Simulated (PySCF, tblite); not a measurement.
# C2H6BClO2: Lewis adducts, part 3 of 4

tblite 0.8.0 and PySCF 2.14.0. Atoms count from 0.

## Step 20: Optimising the geometry with GFN2-xTB

This step treats C5H12BClO3, `CC(C)=O.COB(Cl)OC`.

The job: settings as JSON, then the geometry in Å.

```
{"job": {"kind": "relax", "xc": "GFN2-xTB", "basis": "xTB"}, "charge": 0, "multiplicity": 1}
C     -2.386000    -0.509100     0.292400
O     -1.304000     0.289900    -0.077600
B      0.023800    -0.029400     0.095400
Cl     0.511800    -1.569600     0.806300
O      0.913600     0.868100    -0.313100
C      2.303900     0.772000    -0.258900
H     -2.108000    -1.409100     0.827900
H     -2.937700    -0.778500    -0.608900
H     -3.061700     0.088600     0.932600
H      2.727200     0.947500    -1.245200
H      2.690000     1.545000     0.424500
H      2.633200    -0.219900     0.110700
O     -0.004100    -0.685300    -1.318600
C      0.015100    -1.200700    -2.439900
C     -1.256800    -1.287500    -3.258600
C      1.258600    -1.766100    -3.018500
H     -1.590400    -2.346700    -3.252900
H     -1.065300    -1.044100    -4.312800
H     -2.042100    -0.665600    -2.828400
H      1.595400    -1.122300    -3.867100
H      2.057900    -1.794600    -2.284900
H      1.082800    -2.765700    -3.458800
```

Standard output:

```text
step      E/eV     max force
  0    -947.55286    7.010
  1    -948.03632    8.618
  2    -948.55045    1.550
  3    -948.72369    0.897
  4    -948.88507    0.709
  5    -948.95663    0.511
  6    -949.02116    0.710
  7    -949.06882    0.796
  8    -949.12472    0.832
  9    -949.18179    0.897
 10    -949.24456    1.056
 11    -949.31531    1.096
 12    -949.39208    0.756
 13    -949.46127    0.564
 14    -949.50948    0.449
 15    -949.53626    0.350
 16    -949.55155    0.325
 17    -949.56465    0.249
 18    -949.57496    0.238
 19    -949.58318    0.210
 20    -949.59075    0.209
 21    -949.60121    0.224
 22    -949.61564    0.273
 23    -949.62859    0.225
 24    -949.63660    0.193
 25    -949.64207    0.147
 26    -949.64608    0.188
 27    -949.64981    0.155
 28    -949.65246    0.100
 29    -949.65422    0.087
 30    -949.65597    0.085
 31    -949.65811    0.090
 32    -949.66026    0.086
 33    -949.66206    0.100
 34    -949.66375    0.120
 35    -949.66595    0.147
 36    -949.66929    0.134
 37    -949.67385    0.136
 38    -949.67923    0.142
 39    -949.68536    0.191
 40    -949.69289    0.193
 41    -949.70140    0.210
 42    -949.70873    0.178
 43    -949.71324    0.130
 44    -949.71590    0.113
 45    -949.71815    0.094
 46    -949.72022    0.098
 47    -949.72203    0.102
 48    -949.72375    0.100
 49    -949.72533    0.100
 50    -949.72662    0.087
 51    -949.72737    0.052
 52    -949.72762    0.035
 53    -949.72782    0.030
 54    -949.72799    0.035
 55    -949.72810    0.032
 56    -949.72818    0.019
 57    -949.72823    0.016
 58    -949.72829    0.020
 59    -949.72835    0.026
 60    -949.72840    0.026
 61    -949.72847    0.019
 62    -949.72853    0.017
 63    -949.72859    0.019
 64    -949.72866    0.027
 65    -949.72874    0.027
 66    -949.72881    0.019
 67    -949.72886    0.013
 68    -949.72891    0.013
 69    -949.72895    0.020
 70    -949.72900    0.023
 71    -949.72906    0.019
 72    -949.72913    0.024
 73    -949.72919    0.022
 74    -949.72926    0.022
 75    -949.72935    0.026
 76    -949.72944    0.022
 77    -949.72954    0.023
 78    -949.72964    0.027
 79    -949.72976    0.028
 80    -949.72990    0.032
 81    -949.73011    0.049
 82    -949.73043    0.069
 83    -949.73094    0.081
 84    -949.73180    0.080
 85    -949.73326    0.117
 86    -949.73560    0.139
 87    -949.73843    0.204
 88    -949.73605    0.281
 89    -949.74179    0.313
 90    -949.74296    0.179
 91    -949.74805    0.098
 92    -949.74992    0.115
 93    -949.75240    0.226
 94    -949.75549    0.128
 95    -949.75872    0.120
 96    -949.76114    0.099
 97    -949.76329    0.141
 98    -949.76524    0.114
 99    -949.76733    0.126
100    -949.76899    0.147
101    -949.77077    0.117
102    -949.77229    0.123
103    -949.77348    0.235
104    -949.77482    0.072
105    -949.77565    0.112
106    -949.77668    0.184
107    -949.77739    0.082
108    -949.77831    0.118
109    -949.77900    0.135
110    -949.77973    0.087
111    -949.78027    0.057
112    -949.78102    0.075
113    -949.78178    0.091
114    -949.78236    0.053
115    -949.78294    0.075
116    -949.78375    0.071
117    -949.78545    0.086
118    -949.78697    0.092
119    -949.78867    0.085
120    -949.79011    0.085
121    -949.79155    0.098
122    -949.79267    0.074
123    -949.79390    0.239
124    -949.79508    0.164
125    -949.79714    0.066
126    -949.79825    0.097
127    -949.80018    0.198
128    -949.80203    0.193
129    -949.80411    0.202
130    -949.80687    0.110
131    -949.80925    0.096
132    -949.81152    0.093
133    -949.81258    0.084
134    -949.81423    0.111
135    -949.81520    0.076
136    -949.81618    0.084
137    -949.81713    0.091
138    -949.81833    0.111
139    -949.82042    0.153
140    -949.82194    0.137
141    -949.82300    0.158
142    -949.82333    0.094
143    -949.82414    0.054
144    -949.82459    0.063
145    -949.82498    0.060
146    -949.82520    0.049
147    -949.82543    0.042
148    -949.82567    0.032
149    -949.82591    0.034
150    -949.82613    0.055
151    -949.82635    0.037
152    -949.82654    0.037
153    -949.82672    0.028
154    -949.82685    0.034
155    -949.82707    0.042
156    -949.82735    0.052
157    -949.82780    0.060
158    -949.82837    0.054
159    -949.82897    0.105
160    -949.81436    0.582
161    -949.82950    0.053
162    -949.82982    0.064
163    -949.82990    0.226
164    -949.83110    0.038
165    -949.83164    0.037
166    -949.82146    0.539
167    -949.83203    0.029
168    -949.83234    0.029
169    -949.82424    0.496
170    -949.83292    0.025
171    -949.83337    0.023
172    -949.82531    0.488
173    -949.83396    0.026
174    -949.83443    0.033
175    -949.82556    0.547
176    -949.83502    0.037
177    -949.83547    0.048
178    -949.82523    0.524
179    -949.83608    0.054
180    -949.83653    0.061
181    -949.82654    0.591
182    -949.83720    0.055
183    -949.83766    0.067
184    -949.83434    0.370
185    -949.83855    0.069
186    -949.83902    0.084
187    -949.83916    0.198
188    -949.84002    0.099
189    -949.84036    0.085
190    -949.84148    0.166
191    -949.84193    0.106
192    -949.84221    0.063
193    -949.84235    0.042
194    -949.84249    0.043
195    -949.84281    0.050
196    -949.84298    0.102
197    -949.84318    0.067
198    -949.84346    0.080
199    -949.84379    0.034
200    -949.84414    0.046
201    -949.84501    0.090
202    -949.84579    0.069
203    -949.84642    0.048
204    -949.84699    0.049
205    -949.84737    0.073
206    -949.84762    0.045
207    -949.84786    0.046
208    -949.84820    0.038
209    -949.84841    0.048
210    -949.84871    0.052
211    -949.84900    0.046
212    -949.84930    0.047
213    -949.84961    0.054
214    -949.84992    0.053
215    -949.85029    0.039
216    -949.85060    0.032
217    -949.85079    0.026
218    -949.85091    0.029
219    -949.85101    0.033
220    -949.85113    0.030
221    -949.85127    0.027
222    -949.85144    0.027
223    -949.85167    0.030
224    -949.85199    0.038
225    -949.85243    0.047
226    -949.85302    0.069
227    -949.85373    0.092
228    -949.85434    0.108
229    -949.85507    0.090
230    -949.85576    0.060
231    -949.85688    0.070
232    -949.85731    0.097
233    -949.85839    0.164
234    -949.85940    0.117
235    -949.86063    0.072
236    -949.86114    0.081
237    -949.86174    0.072
238    -949.86232    0.064
239    -949.86273    0.050
240    -949.86310    0.037
241    -949.86356    0.038
242    -949.86374    0.032
243    -949.86402    0.033
244    -949.86425    0.032
245    -949.86443    0.034
246    -949.86457    0.024
247    -949.86470    0.037
248    -949.86489    0.032
249    -949.86510    0.030
250    -949.86529    0.025
251    -949.86540    0.027
252    -949.86565    0.034
253    -949.86591    0.039
254    -949.86620    0.040
255    -949.86637    0.051
256    -949.86665    0.049
257    -949.86687    0.035
258    -949.86717    0.029
259    -949.86737    0.031
260    -949.86768    0.039
261    -949.86801    0.044
262    -949.86833    0.038
263    -949.86858    0.052
264    -949.86876    0.061
265    -949.86918    0.051
266    -949.86966    0.050
267    -949.87034    0.054
268    -949.87073    0.047
269    -949.87128    0.057
270    -949.87181    0.058
271    -949.87227    0.047
272    -949.87278    0.054
273    -949.87330    0.057
274    -949.87432    0.063
275    -949.87474    0.051
276    -949.87550    0.048
277    -949.87647    0.052
278    -949.87699    0.038
279    -949.87733    0.041
280    -949.87745    0.048
281    -949.87776    0.038
282    -949.87795    0.035
283    -949.87822    0.038
284    -949.87848    0.025
285    -949.87866    0.020
286    -949.87881    0.026
287    -949.87891    0.028
288    -949.87898    0.024
289    -949.87904    0.026
290    -949.87912    0.024
291    -949.87920    0.019
292    -949.87928    0.020
293    -949.87939    0.022
294    -949.87955    0.027
295    -949.87977    0.031
296    -949.88001    0.032
297    -949.88020    0.027
298    -949.88032    0.023
299    -949.88043    0.020
300    -949.88057    0.027
301    -949.88069    0.024
302    -949.88078    0.019
303    -949.88083    0.019
304    -949.88086    0.023
305    -949.88089    0.015
306    -949.88092    0.014
307    -949.88097    0.018
308    -949.88101    0.017
309    -949.88110    0.023
310    -949.88122    0.033
311    -949.88137    0.036
312    -949.88153    0.024
313    -949.88169    0.028
314    -949.88189    0.027
315    -949.88211    0.032
316    -949.88233    0.038
317    -949.88255    0.029
318    -949.88275    0.038
319    -949.88292    0.034
320    -949.88308    0.042
321    -949.88331    0.036
322    -949.88364    0.026
323    -949.88388    0.037
324    -949.88411    0.035
325    -949.88424    0.065
326    -949.88449    0.031
327    -949.88467    0.035
328    -949.88486    0.020
329    -949.88492    0.020
330    -949.88503    0.016
331    -949.88510    0.018
332    -949.88516    0.021
333    -949.88521    0.019
334    -949.88528    0.020
335    -949.88538    0.021
336    -949.88546    0.019
337    -949.88554    0.020
338    -949.88563    0.018
339    -949.88569    0.029
340    -949.88579    0.020
341    -949.88585    0.021
342    -949.88595    0.025
343    -949.88603    0.029
344    -949.88615    0.028
345    -949.88613    0.045
346    -949.88629    0.048
347    -949.88637    0.033
348    -949.88644    0.017
349    -949.88653    0.014
350    -949.88668    0.015
```

Step by step: (not every step is listed)

```csv
step,energy from step 0 (eV),largest force (eV/Å)
0,0.0000,7.0099
1,-0.4835,8.6183
2,-0.9976,1.5504
3,-1.1708,0.8975
4,-1.3322,0.7090
5,-1.4038,0.5111
6,-1.4683,0.7101
7,-1.5160,0.7961
8,-1.5719,0.8317
41,-2.1485,0.2100
74,-2.1764,0.0222
107,-2.2245,0.0818
140,-2.2691,0.1370
173,-2.2811,0.0262
206,-2.2948,0.0451
239,-2.3099,0.0505
272,-2.3199,0.0535
305,-2.3280,0.0150
338,-2.3328,0.0180
345,-2.3333,0.0453
346,-2.3334,0.0477
347,-2.3335,0.0334
348,-2.3336,0.0166
349,-2.3337,0.0140
350,-2.3338,0.0154
```

Distances of close pairs at the start and the end, largest changes first:

```csv
bond,before (Å),after (Å),change (Å)
B2–O12,1.559,3.571,+2.012
O1–B2,1.377,1.331,-0.046
C15–H19,1.117,1.088,-0.029
O12–C13,1.234,1.206,-0.028
C14–H16,1.111,1.087,-0.024
C13–C15,1.483,1.507,+0.023
C0–O1,1.395,1.417,+0.022
O4–C5,1.395,1.416,+0.021
```

The final coordinates are the input of the step that follows.

The optimisation stopped before it met its thresholds, so this geometry is not quite a stationary point, and what follows inherits that.

## Step 21: Harmonic vibrations with GFN2-xTB

The job: settings as JSON, then the geometry in Å.

```
{"job": {"kind": "ir", "xc": "GFN2-xTB", "basis": "xTB"}, "charge": 0, "multiplicity": 1}
C     -2.180038    -0.757241     0.312621
O     -1.167523     0.017629    -0.306509
B      0.103956     0.086074     0.080783
Cl     0.673995    -0.685679     1.572271
O      0.952591     0.773011    -0.703968
C      2.315239     1.002042    -0.396580
H     -2.029731    -0.817767     1.392365
H     -2.162451    -1.763707    -0.111980
H     -3.130451    -0.273230     0.090423
H      2.798909     1.333238    -1.315310
H      2.403286     1.781218     0.363821
H      2.793248     0.091931    -0.027272
O     -0.905354    -2.760488    -1.823976
C     -0.404674    -1.983215    -2.598979
C     -1.207646    -0.971378    -3.371229
C      1.080004    -1.926153    -2.848313
H     -2.260797    -1.239409    -3.364524
H     -0.848221    -0.876302    -4.391964
H     -1.089519    -0.011648    -2.869562
H      1.443018    -0.940152    -2.566297
H      1.592293    -2.686446    -2.264466
H      1.287049    -2.075367    -3.905654
```

Standard output:

```text
mode    cm-1     km/mol
  1     -10.9      0.75
  2      14.5      2.57
  3      32.0      1.17
  4      48.7      0.32
  5      68.0      0.05
  6      84.6      0.01
  7      89.4      8.43
  8     101.1      1.23
  9     130.9      1.55
 10     140.3      8.26
 11     145.5      5.65
 12     176.7      2.89
 13     196.1      6.55
 14     201.7      5.76
 15     382.5      1.09
 16     400.8      9.57
 17     449.5      4.03
 18     488.9      1.69
 19     494.2     69.08
 20     511.5      6.73
 21     519.9     14.73
 22     847.3      2.72
 23     872.7      0.51
 24     936.5      2.74
 25     948.1    314.49
 26    1001.2     14.97
 27    1061.1     47.63
 28    1072.4      2.33
 29    1124.6      2.55
 30    1129.5      4.95
 31    1140.0      3.11
 32    1143.5      0.33
 33    1197.4    100.87
 34    1205.7    132.68
 35    1332.7    491.79
 36    1361.2     46.60
 37    1369.0     34.75
 38    1405.0      2.21
 39    1413.9    170.65
 40    1444.3      7.19
 41    1452.6      5.91
 42    1454.8     10.56
 43    1456.7     28.11
 44    1460.6      8.78
 45    1463.3     19.47
 46    1466.9      6.86
 47    1471.5      9.86
 48    1772.9    315.99
 49    2959.7     18.65
 50    2966.9      6.26
 51    2968.1     17.65
 52    2970.5     21.06
 53    2999.3     20.19
 54    3001.4     16.94
 55    3021.1      0.83
 56    3029.1      8.19
 57    3036.9      2.27
 58    3044.7     12.37
 59    3054.6     17.43
 60    3057.6     16.88
ZPE 447.421  H(298)-E 490.447  G(298)-E 335.650 kJ/mol  S 519.19 J/(mol K)
```

The strongest bands and the atoms that carry them (share of the mass-weighted mode):

```csv
cm⁻¹,km/mol,atoms
494,69.1,B2 78 %
948,314.5,"B2 47 %, O4 12 %, O1 12 %"
1061,47.6,"C13 29 %, H18 14 %, H19 12 %, H21 11 %"
1197,100.9,"O4 32 %, O1 20 %, B2 15 %, C5 11 %"
1206,132.7,"C13 61 %, H20 11 %"
1333,491.8,"B2 49 %, O1 17 %"
1414,170.7,"H7 17 %, H6 14 %, H8 12 %, B2 12 %"
1773,316.0,"C13 62 %, O12 36 %"
```

## Step 22: Relaxing the molecule at PBE0-D3(BJ)/ma-def2-SVP

This step treats C₅H₁₂BClO₃, `CC(C)=O.COB(Cl)OC`.

Settings changed since step 21:

```diff
@@ -1,2 +1,2 @@
-{"job": {"kind": "ir", "xc": "GFN2-xTB", "basis": "xTB"}, "charge": 0, "multiplicity": 1}
+{"job": {"xc": "PBE0", "basis": "ma-def2-SVP", "d3": "d3bj", "grid": 1, "kind": "geom"}, "charge": 0, "multiplicity": 1}
 C     -2.180038    -0.757241     0.312621
```

Standard output:

```text
step   0  E = -907.50239299  max force = 0.012076
step   1  E = -907.50413924  max force = 0.003415
step   2  E = -907.50424961  max force = 0.001377
step   3  E = -907.50429416  max force = 0.000931
step   4  E = -907.50434593  max force = 0.006146
step   5  E = -907.50454250  max force = 0.002676
step   6  E = -907.50464315  max force = 0.000399
step   7  E = -907.50466090  max force = 0.000319
step   8  E = -907.50467555  max force = 0.000796
step   9  E = -907.50466798  max force = 0.000787
step  10  E = -907.50466497  max force = 0.000338
step  11  E = -907.50467252  max force = 0.000133
step  12  E = -907.50467764  max force = 0.000342
optimisation converged
```

Run time: 7.9 min. Hardware: 1 thread of Arm Neoverse V1, shared host; peak memory 1.2 GiB.

Step by step:

```csv
step,energy from step 0 (eV),largest force component (eV/Å)
0,0.0000,0.6210
1,-0.0475,0.1756
2,-0.0505,0.0708
3,-0.0517,0.0479
4,-0.0531,0.3160
5,-0.0585,0.1376
6,-0.0612,0.0205
7,-0.0617,0.0164
8,-0.0621,0.0409
9,-0.0619,0.0405
10,-0.0618,0.0174
11,-0.0620,0.0068
12,-0.0622,0.0176
```

Close pairs (by a distance rule), those that changed most:

```csv
bond,before (Å),after (Å),change (Å)
B2–Cl3,1.773,1.791,+0.017
C15–H21,1.088,1.103,+0.015
C14–H17,1.086,1.100,+0.014
C14–H18,1.089,1.102,+0.013
C15–H19,1.088,1.100,+0.012
C15–H20,1.087,1.097,+0.010
C14–H16,1.087,1.097,+0.010
O1–B2,1.331,1.341,+0.010
```

The end geometry stands in the next job.

```csv
at the end point,value
point group (found at 0.08 Å tolerance),C1
"rotational constants (GHz, main isotopes)","1.262, 0.804, 0.641"
dipole moment (D),2.61
```

## Step 23: Single point (C5H12BClO3): wB97X-D3(BJ)/ma-def2-SVP

Geometry: PBE0-D3(BJ)/ma-def2-SVP.

The job: settings as JSON, then the geometry in Å.

```
{"job": {"kind": "sp", "xc": "wB97X", "basis": "ma-def2-SVP", "d3": "d3bj", "grid": 2}, "charge": 0, "multiplicity": 1}
C     -2.534687    -1.027086     0.203471
O     -1.541238    -0.134720    -0.244183
B     -0.269602    -0.128567     0.181514
Cl     0.238738    -1.048205     1.631285
O      0.622971     0.623082    -0.500748
C      1.968782     0.786194    -0.126194
H     -2.561387    -1.083038     1.302573
H     -2.349003    -2.031753    -0.206547
H     -3.502582    -0.658813    -0.161814
H      2.456186     1.403802    -0.892678
H      2.055441     1.295427     0.846403
H      2.488389    -0.182511    -0.060017
O     -0.275170    -2.479165    -1.850620
C      0.100122    -1.677198    -2.678199
C     -0.864641    -0.795268    -3.422457
C      1.562328    -1.502715    -2.998288
H     -1.876971    -1.215601    -3.379711
H     -0.555421    -0.632415    -4.465354
H     -0.874775     0.183453    -2.915461
H      1.825355    -0.436840    -3.066338
H      2.180797    -2.004730    -2.243785
H      1.768701    -1.951718    -3.984006
```

Standard output:

```text
coarse grid: 18840 points
cycle   1  E = -907.9673025915  dE =  1.383e+00  |g| = 1.053e+00  |ddm| = 5.809e+00
cycle   2  E = -907.8899559916  dE =  7.735e-02  |g| = 1.323e+00  |ddm| = 3.064e+00
cycle   3  E = -908.2024513177  dE = -3.125e-01  |g| = 1.283e-01  |ddm| = 1.615e+00
cycle   4  E = -908.2053348192  dE = -2.884e-03  |g| = 6.779e-02  |ddm| = 3.159e-01
cycle   5  E = -908.2062261851  dE = -8.914e-04  |g| = 1.471e-02  |ddm| = 1.060e-01
cycle   6  E = -908.2062834421  dE = -5.726e-05  |g| = 4.382e-03  |ddm| = 3.484e-02
cycle   7  E = -908.2062906420  dE = -7.200e-06  |g| = 1.129e-03  |ddm| = 1.703e-02
final grid: 177088 points
cycle   8  E = -908.3352401933  dE = -3.974e-05  |g| = 9.705e-03  |ddm| = 6.247e-02
cycle   9  E = -908.3352349408  dE =  5.252e-06  |g| = 1.151e-02  |ddm| = 2.230e-02
cycle  10  E = -908.3352581388  dE = -2.320e-05  |g| = 7.779e-04  |ddm| = 1.189e-02
cycle  11  E = -908.3352582354  dE = -9.656e-08  |g| = 3.940e-04  |ddm| = 1.525e-03
cycle  12  E = -908.3352582664  dE = -3.105e-08  |g| = 8.479e-05  |ddm| = 7.655e-04
cycle  13  E = -908.3352582682  dE = -1.803e-09  |g| = 1.564e-05  |ddm| = 2.310e-04
converged SCF energy = -908.3352582682
```

It took 32 s on 1 thread of Arm Neoverse V1, shared host; peak memory 1.2 GiB.

## Step 24: Single point (C₃H₆O): wB97X-D3(BJ)/ma-def2-SVP

Geometry: PBE0-D3(BJ)/ma-def2-SVP.

The job: settings as JSON, then the geometry in Å.

```
{"job": {"kind": "sp", "xc": "wB97X", "basis": "ma-def2-SVP", "d3": "d3bj", "grid": 2}, "charge": 0, "multiplicity": 1}
O      0.211894     1.516953    -1.040889
C      0.074598     0.524041    -0.364519
C     -1.287358    -0.056089    -0.072292
C      1.256492    -0.196630     0.234505
H     -1.549026     0.158972     0.977355
H     -1.289180    -1.151300    -0.184116
H     -2.043871     0.395237    -0.726549
H      1.393690    -1.160653    -0.283047
H      2.166701     0.405031     0.118457
H      1.084994    -0.426787     1.297599
```

Standard output:

```text
coarse grid: 8064 points
cycle   1  E = -192.9337828011  dE =  4.820e-01  |g| = 7.700e-01  |ddm| = 3.111e+00
cycle   2  E = -192.8248967354  dE =  1.089e-01  |g| = 1.145e+00  |ddm| = 1.877e+00
cycle   3  E = -193.0643292627  dE = -2.394e-01  |g| = 4.266e-02  |ddm| = 1.093e+00
cycle   4  E = -193.0648807404  dE = -5.515e-04  |g| = 2.228e-02  |ddm| = 8.449e-02
cycle   5  E = -193.0650259033  dE = -1.452e-04  |g| = 6.214e-03  |ddm| = 4.044e-02
cycle   6  E = -193.0650418038  dE = -1.590e-05  |g| = 1.647e-03  |ddm| = 1.649e-02
cycle   7  E = -193.0650432409  dE = -1.437e-06  |g| = 3.624e-04  |ddm| = 6.992e-03
final grid: 77064 points
cycle   8  E = -193.0978586120  dE = -1.200e-05  |g| = 5.176e-03  |ddm| = 1.989e-02
cycle   9  E = -193.0978550052  dE =  3.607e-06  |g| = 6.962e-03  |ddm| = 9.567e-03
cycle  10  E = -193.0978637662  dE = -8.761e-06  |g| = 2.337e-04  |ddm| = 5.393e-03
cycle  11  E = -193.0978637791  dE = -1.290e-08  |g| = 1.049e-04  |ddm| = 4.282e-04
cycle  12  E = -193.0978637822  dE = -3.087e-09  |g| = 1.174e-05  |ddm| = 1.737e-04
converged SCF energy = -193.0978637822
```

Wall time 2.3 s (1 thread of Arm Neoverse V1, shared host); peak memory 0.5 GiB.

(Continued in part 4 of 4.)
